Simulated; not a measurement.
# ReCl6: the cost of one run

Computed with an electronic-structure code (DFT PBE, scalar-relativistic, plane waves, PAW, unless a step's input says otherwise).

## 1. The structure to begin with

It takes space group R-3 (No. 148, trigonal). The conventional cell has a = 6.096 Å, b = 6.096 Å, c = 16.656 Å, α = 90.00°, β = 90.00°, γ = 120.00°. Re (site symmetry -3) is surrounded by 6 Cl at 2.29 Å. Around Cl (site symmetry 1) lie 1 Re at 2.29 Å.

As a file:

```xyz
7
Lattice="3.0482 1.7599 5.5521 -3.0482 1.7599 5.5521 0.0000 -3.5198 5.5521" Properties=species:S:1:pos:R:3 pbc="T T T"
Re    0.0000    0.0000    0.0000
Cl    1.1791   -1.7228    9.7879
Cl   -2.0815   -0.1598    9.7879
Cl    0.9024    1.8825    9.7879
Cl   -1.1791    1.7228    6.8682
Cl    2.0815    0.1598    6.8682
Cl   -0.9024   -1.8825    6.8682
```

(A quick probe on a coarse mesh, which set the mesh and smearing, is not shown.)

## 3. Relaxing cell and atoms

input.yaml

```yaml
crystal:
  lattice:
    - [3.0482406539, 1.7599025621, 5.5520544822]
    - [-3.0482406539, 1.7599025621, 5.5520544822]
    - [0.0, -3.5198051242, 5.5520544822]
  atoms:
    - { symbol: Re, position: [0.0, 0.0, 0.0], spin: 0.64 }
    - { symbol: Cl, position: [0.61790708, 0.23108985, 0.91394466] }
    - { symbol: Cl, position: [0.23108985, 0.91394466, 0.61790708] }
    - { symbol: Cl, position: [0.91394466, 0.61790708, 0.23108985] }
    - { symbol: Cl, position: [0.38209292, 0.76891015, 0.08605534] }
    - { symbol: Cl, position: [0.76891015, 0.08605534, 0.38209292] }
    - { symbol: Cl, position: [0.08605534, 0.38209292, 0.76891015] }
basis:
  ecutwfc: 420
kpoints:
  mp_grid: { grid: [6, 6, 6] }
hamiltonian:
  xc: pbe
scf:
  occupations: { method: gaussian, width: 0.1 }
output:
  forces: true
  stress: true
  eigenvalues: true
  populations: true
magnetization:
  spin_polarized: true
relax:
  adjacent_minimum: "off"
  f_tol: 0.01
  max_steps: 80
  cell: { stress_tol: 0.05 }
```

Started as:

```sh
$ dft run input.yaml --threads 1 --pin off --max-ram 2560MiB --backend cpu --events-out ev --progress --plain --runs-dir out
```

Q: Estimate wall time and peak memory on 1 thread of Arm Neoverse V1, shared host.

About 4.1 min, with a peak of 0.78 GiB.
